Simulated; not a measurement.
# ScAl: the cost of one run

Program: an electronic-structure code. Level of theory: DFT PBEsol, scalar-relativistic, plane waves, PAW. These are calculated values, not measurements.

2 further runs of the same task are left out: 2 set aside as unsound or not needed.

## 1. The structure to begin with

It takes space group Pm-3m (No. 221, cubic). Conventional cell: a = 3.344 Å, b = 3.344 Å, c = 3.344 Å, α = 90.00°, β = 90.00°, γ = 90.00°. Around Sc (site symmetry m-3m) lie 8 Al at 2.90 Å. Al (site symmetry m-3m) is surrounded by 8 Sc at 2.90 Å.

Structure file:

```cif
data_structure
_symmetry_space_group_name_H-M 'Pm-3m'
_symmetry_Int_Tables_number 221
_cell_length_a 3.3444
_cell_length_b 3.3444
_cell_length_c 3.3444
_cell_angle_alpha 90.000
_cell_angle_beta 90.000
_cell_angle_gamma 90.000
_cell_volume 37.41
loop_
_atom_site_label
_atom_site_type_symbol
_atom_site_symmetry_multiplicity
_atom_site_Wyckoff_symbol
_atom_site_fract_x
_atom_site_fract_y
_atom_site_fract_z
_atom_site_occupancy
Sc1 Sc 1 b 0.50000 0.50000 0.50000 1
Al1 Al 1 a 0.00000 0.00000 0.00000 1
```

It goes back to an entry of the Materials Project, which need not be the stable form.

This cell was relaxed beforehand with the same method: volume 18.70 Å³/atom, gap on the mesh none (metal).

The unstrained cell comes from an earlier run at this level (2 atoms, E(σ→0) -2636.8503 eV, gap none (metal)).

## 2. At -2.0 %

File input.yaml:

```yaml
crystal:
  lattice:
    - [3.2775158166, 0.0, 0.0]
    - [0.0, 3.2775158166, 0.0]
    - [0.0, 0.0, 3.3845367412]
  atoms:
    - { symbol: Sc, position: [0.5, 0.5, 0.5] }
    - { symbol: Al, position: [0.0, 0.0, 0.0] }
basis:
  ecutwfc: 420
kpoints:
  mp_grid: { grid: [16, 16, 16] }
hamiltonian:
  xc: pbesol
scf:
  occupations: { method: gaussian, width: 0.1 }
output:
  forces: true
  stress: true
  eigenvalues: true
relax:
  adjacent_minimum: "off"
  f_tol: 0.008
  max_steps: 40
  cell: { stress_tol: 0.015, fix: [a, b, gamma] }
```

On the command line:

```console
$ dft run input.yaml --threads 1 --pin off --max-ram 2560MiB --backend cpu --events-out ev --progress --plain --runs-dir out
```

Q: Estimate wall time and peak memory on 1 thread of Arm Neoverse V2, shared host.

About 30 s, with a peak of 0.46 GiB.
